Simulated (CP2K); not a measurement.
**CHCl2I (SMILES ClC(Cl)I) at 3 levels**

We compute a comparison of 3 runs (MNDOD, GFN0-xTB, GFN1-xTB) of CHCl2I. 

The calculation is run with CP2K 2026.2.

5 further runs of the same task are left out: 2 that didn't finish, 3 set aside as unsound or not needed.

**1. Starting point**

CHCl2I: 5 atoms, total charge 0, spin state singlet. As SMILES, `ClC(Cl)I`. The coordinates come from a PBE0-D4/def2-TZVP relaxation.

Bond lengths: Cl1–C2 1.753 Å, C2–Cl3 1.753 Å, C2–I4 2.146 Å, C2–H5 1.084 Å. Angles: Cl1–C2–Cl3 111.6°, Cl1–C2–I4 111.6°, Cl3–C2–I4 111.6°, Cl1–C2–H5 108.1°, Cl3–C2–H5 108.1°, I4–C2–H5 105.5°.

**2. The energy at MNDOD (run 1)**

run.inp

```
&FORCE_EVAL
 METHOD Quickstep
 &DFT
  CHARGE 0
  MULTIPLICITY 1
  &QS
   METHOD MNDOD
   EPS_DEFAULT 1.0E-10
   &SE
    &COULOMB
     CUTOFF [angstrom] 50
     RC_RANGE [angstrom] 0
    &END COULOMB
    &EXCHANGE
     CUTOFF [angstrom] 50
     RC_RANGE [angstrom] 0
    &END EXCHANGE
   &END SE
  &END QS
  ! isolated system
  &POISSON
   PERIODIC NONE
   POISSON_SOLVER ANALYTIC
  &END POISSON
  ! self-consistent field
  &SCF
   SCF_GUESS ATOMIC
   EPS_SCF 1.0E-06
   MAX_SCF 100
   ADDED_MOS 4
   EPS_DIIS 1
   &DIAGONALIZATION
    ALGORITHM STANDARD
   &END DIAGONALIZATION
   &MIXING
    METHOD DIRECT_P_MIXING
    ALPHA 0.4
   &END MIXING
  &END SCF
  ! extra output
  &PRINT
   &MOMENTS
    PERIODIC F
    REFERENCE COM
    MAX_MOMENT 1
   &END MOMENTS
   &MO ON
    ENERGIES T
    OCCUPATION_NUMBERS T
    NDIGITS 6
    &EACH
     QS_SCF 0
    &END EACH
    ADD_LAST NUMERIC
   &END MO
   &HIRSHFELD OFF
   &END HIRSHFELD
  &END PRINT
 &END DFT
 &SUBSYS
  &CELL
   ABC [angstrom] 12.7 12.3 13.1
   PERIODIC NONE
  &END CELL
  &COORD
   SCALED T
   Cl   0.47351969   0.51179268   0.61709160
   C    0.52085827   0.51714228   0.49147328
   Cl   0.60536220   0.40808537   0.46474046
   I    0.39463780   0.52697154   0.38290840
   H    0.56508661   0.59191463   0.48257252
  &END COORD
 &END SUBSYS
&END FORCE_EVAL

&GLOBAL
 PROJECT_NAME run
 RUN_TYPE ENERGY
 PRINT_LEVEL MEDIUM
&END GLOBAL
```

The run is started by

```sh
OMP_NUM_THREADS=1 cp2k.psmp run.inp > run.out
```

The program printed:

```text
CP2K| version string:                                       CP2K version 2026.2
[...]
 GLOBAL| Method name                                                        CP2K
[...]
 GLOBAL| Run type                                                         ENERGY
[...]
                             - Atoms:                                          5
[...]
                             - Spherical basis functions:                     32
[...]
 Number of electrons:                                                         26
[...]
     1 P_Mix/Diag. 0.40E+00    0.0     0.65422071       -30.3840770695 -3.04E+01
[...]
    17 DIIS/Diag.  0.12E-06    0.0     0.00000045       -33.1444375855 -4.35E-12
  *** SCF run converged in    17 steps ***
  Core-core repulsion energy [eV]:                           1363.09985207583532
  Core Hamiltonian energy [eV]:                             -1480.60572095134785
  Two-electron integral energy [eV]:                        -1568.80028994593317
  Electronic energy [eV]:                                   -2265.00586592431409
  Total energy [eV]:                                         -901.90601384847889
  Atomic reference energy [eV]:                               901.91780287121423
  Heat of formation [kcal/mol]:                                 0.27186134421983
[...]
 SE_DIPOLE| Moment [Debye]         -0.47937294      -0.86821555       0.15269200
 SE_DIPOLE| Derivative [a.u.]       0.00000000       0.00000000       0.00000000
 ENERGY| Total FORCE_EVAL ( QS ) energy [hartree]            -33.144437585491417
[...]
```

Run time: 0.26 s. Hardware: 1 thread of Arm Neoverse V1, shared host.

**3. Energy and gradient at GFN0-xTB (run 2)**

job.inp

```
&GLOBAL
  PROJECT_NAME job
  RUN_TYPE ENERGY_FORCE
  PRINT_LEVEL MEDIUM
&END GLOBAL
&FORCE_EVAL
  METHOD Quickstep
  &DFT
    &QS
      METHOD XTB
      EPS_DEFAULT 1.0E-10
      &XTB
        GFN_TYPE 0
        CHECK_ATOMIC_CHARGES F
      &END XTB
    &END QS
    &POISSON
      PERIODIC NONE
      POISSON_SOLVER ANALYTIC
    &END POISSON
    # self-consistent field
    &SCF
      SCF_GUESS ATOMIC
      EPS_SCF 1.0E-07
      MAX_SCF 150
      ADDED_MOS 8
      &DIAGONALIZATION
        ALGORITHM STANDARD
      &END DIAGONALIZATION
      &MIXING
        METHOD DIRECT_P_MIXING
        ALPHA 0.4
      &END MIXING
      &SMEAR ON
        METHOD FERMI_DIRAC
        ELECTRONIC_TEMPERATURE [K] 300
      &END SMEAR
    &END SCF
    # extra output
    &PRINT
      &MOMENTS
        PERIODIC F
        REFERENCE COM
        MAX_MOMENT 1
      &END MOMENTS
      &MO ON
        ENERGIES T
        OCCUPATION_NUMBERS T
        NDIGITS 6
        &EACH
          QS_SCF 0
        &END EACH
        ADD_LAST NUMERIC
      &END MO
      &HIRSHFELD OFF
      &END HIRSHFELD
    &END PRINT
  &END DFT
  &SUBSYS
    &CELL
      ABC 18.7 18.3 19.1
      PERIODIC NONE
    &END CELL
    &COORD
      Cl    -0.477400    -0.007200     1.686000
      C      0.123800     0.058600     0.040400
      Cl     1.197000    -1.282800    -0.309800
      I     -1.479200     0.179500    -1.381800
      H      0.685500     0.978300    -0.076200
    &END COORD
    &TOPOLOGY
      &CENTER_COORDINATES
      &END CENTER_COORDINATES
    &END TOPOLOGY
  &END SUBSYS
  &PRINT
    &FORCES ON
    &END FORCES
  &END PRINT
&END FORCE_EVAL
```

The run is started by

```sh
OMP_NUM_THREADS=1 cp2k.psmp job.inp > job.out
```

The program printed:

```text
CP2K| version string:                                       CP2K version 2026.2
[...]
 GLOBAL| Method name                                                        CP2K
[...]
 GLOBAL| Run type                                                   ENERGY_FORCE
[...]
                             - Atoms:                                          5
[...]
                             - Spherical basis functions:                     33
[...]
 Number of electrons:                                                         26
[...]
  Fermi energy:                                                -0.30328498378848
[...]
 TB_DIPOLE| Moment [Debye]          1.52291019       1.22291767       0.49614490
 TB_DIPOLE| Derivative [a.u.]       0.00000000       0.00000000       0.00000000
[...]
 ENERGY| Total FORCE_EVAL ( QS ) energy [hartree]            -14.723866055560270
 FORCES| Atomic forces [hartree/bohr]
 FORCES|   Atom     x               y               z               |f|
 FORCES|      1 -1.52434946E-03 -3.21046868E-03  2.24356455E-03   4.20289571E-03
 FORCES|      2  5.24103019E-03  5.53820217E-03  8.57333003E-04   7.67301118E-03
 FORCES|      3 -3.53303625E-04 -4.10469428E-03  8.51932901E-04   4.20703319E-03
 FORCES|      4 -5.84022756E-03 -1.67367524E-03 -3.82836875E-03   7.18093685E-03
 FORCES|      5  2.47685045E-03  3.45063603E-03 -1.24461713E-04   4.24937265E-03
 FORCES| Sum    -8.19656842E-17 -2.12503626E-17  4.42896587E-17
 FORCES| Total atomic force                                       9.55590141E-17
[...]
```

Wall time 0.26 s (1 thread of Arm Neoverse V1, shared host).

**4. Energy and forces at GFN1-xTB (run 3)**

molecule.xyz

```xyz
5

Cl    -0.477400    -0.007200     1.686000
C      0.123800     0.058600     0.040400
Cl     1.197000    -1.282800    -0.309800
I     -1.479200     0.179500    -1.381800
H      0.685500     0.978300    -0.076200
```

gas.inp

```
&GLOBAL
  PROJECT_NAME gas
  RUN_TYPE ENERGY_FORCE
  PRINT_LEVEL MEDIUM
&END GLOBAL

&FORCE_EVAL
  METHOD Quickstep
  &DFT
    CHARGE 0
    MULTIPLICITY 1
    &QS
      METHOD XTB
      EPS_DEFAULT 1.0E-10
      &XTB
        GFN_TYPE 1
        CHECK_ATOMIC_CHARGES F
      &END XTB
    &END QS
    ! no periodic images
    &POISSON
      PERIODIC NONE
      POISSON_SOLVER ANALYTIC
    &END POISSON
    &SCF
      SCF_GUESS ATOMIC
      EPS_SCF 1.0E-07
      MAX_SCF 150
      ADDED_MOS 4
      &DIAGONALIZATION
        ALGORITHM STANDARD
      &END DIAGONALIZATION
      &MIXING
        METHOD BROYDEN_MIXING
        ALPHA 0.2
        NBUFFER 8
      &END MIXING
      &SMEAR ON
        METHOD FERMI_DIRAC
        ELECTRONIC_TEMPERATURE [K] 300
      &END SMEAR
    &END SCF
    ! extra output
    &PRINT
      &MOMENTS
        PERIODIC F
        REFERENCE COM
        MAX_MOMENT 1
      &END MOMENTS
      &MO ON
        ENERGIES T
        OCCUPATION_NUMBERS T
        NDIGITS 6
        &EACH
          QS_SCF 0
        &END EACH
        ADD_LAST NUMERIC
      &END MO
      &HIRSHFELD OFF
      &END HIRSHFELD
    &END PRINT
  &END DFT
  ! structure
  &SUBSYS
    &CELL
      ABC [angstrom] 18.7 18.3 19.1
      PERIODIC NONE
    &END CELL
    &TOPOLOGY
      COORD_FILE_NAME molecule.xyz
      COORD_FILE_FORMAT XYZ
      &CENTER_COORDINATES
      &END CENTER_COORDINATES
    &END TOPOLOGY
  &END SUBSYS
  ! extra output
  &PRINT
    &FORCES ON
    &END FORCES
  &END PRINT
&END FORCE_EVAL
```

The run is started by

```sh
OMP_NUM_THREADS=1 cp2k.psmp -i gas.inp > gas.out 2>&1
```

The program printed:

```text
CP2K| version string:                                       CP2K version 2026.2
[...]
 GLOBAL| Method name                                                        CP2K
[...]
 GLOBAL| Run type                                                   ENERGY_FORCE
[...]
                             - Atoms:                                          5
[...]
                             - Spherical basis functions:                     33
[...]
 Number of electrons:                                                         26
[...]
     1 NoMix/Diag. 0.20E+00    0.0     0.62327400       -15.0343275925 -1.50E+01
[...]
    17 Broy./Diag. 0.20E+00    0.0     0.00000004       -15.0836617693 -2.18E-08
  *** SCF run converged in    17 steps ***
[...]
  Fermi energy:                                                -0.30579824972119
[...]
 TB_DIPOLE| Moment [Debye]         -0.16970396       0.94912623      -0.74899673
 TB_DIPOLE| Derivative [a.u.]       0.00000000       0.00000000       0.00000000
[...]
 ENERGY| Total FORCE_EVAL ( QS ) energy [hartree]            -15.083661767245781
 FORCES| Atomic forces [hartree/bohr]
 FORCES|   Atom     x               y               z               |f|
 FORCES|      1 -2.04489754E-04 -1.13793217E-03  4.19711437E-03   4.35344400E-03
 FORCES|      2  6.17336870E-04  4.94934146E-03 -2.64614199E-03   5.64616269E-03
 FORCES|      3  2.69143979E-03 -3.34592584E-03  7.50510592E-04   4.35916666E-03
 FORCES|      4 -6.05398272E-03 -7.17074741E-04 -4.61846413E-03   7.64820985E-03
 FORCES|      5  2.94969581E-03  2.51591290E-04  2.31698117E-03   3.75930915E-03
 FORCES| Sum    -8.50014503E-17 -1.11727034E-16  1.15359111E-16
 FORCES| Total atomic force                                       1.81702783E-16
[...]
```

Run time: 0.34 s. Hardware: 1 thread of Arm Neoverse V1, shared host.

**5. All runs side by side**

```
run     level      task  SCF convergence threshold  energy (Eh)  dipole moment (D)  HOMO energy (eV)  LUMO energy (eV)  wall time
  1     MNDOD    energy                      1e-06   -33.144438               1.00             -9.80             -1.25     0.26 s
  2  GFN0-xTB  gradient                      1e-07   -14.723866               2.02            -11.45             -7.36     0.26 s
  3  GFN1-xTB  gradient                      1e-07   -15.083662               1.22            -11.78             -7.43     0.34 s
```

**6. Outcome**

| quantity | value |
| --- | --- |
| run 3: total energy | -15.08366 Eh |
| run 3: dipole moment (from atomic charges alone) | 1.22 D |
| run 3: HOMO energy | -11.78 eV |
| run 3: LUMO energy | -7.43 eV |
| run 3: HOMO–LUMO gap | 4.36 eV |
| run 3: dispersion energy | -6.12 kJ/mol |
| run 3: largest force on an atom | 0.393 eV/Å |

What this shows: The dipole moment (its size) runs from 1.00 D (MNDOD) to 2.02 D (GFN0-xTB). Some of these are taken from atomic charges alone. The HOMO–LUMO gap runs from 4.09 eV (GFN0-xTB) to 8.56 eV (MNDOD). Force-field and semi-empirical energies have zeros of their own, so their totals don't compare. All runs together took 0.86 s, the longest 0.34 s.
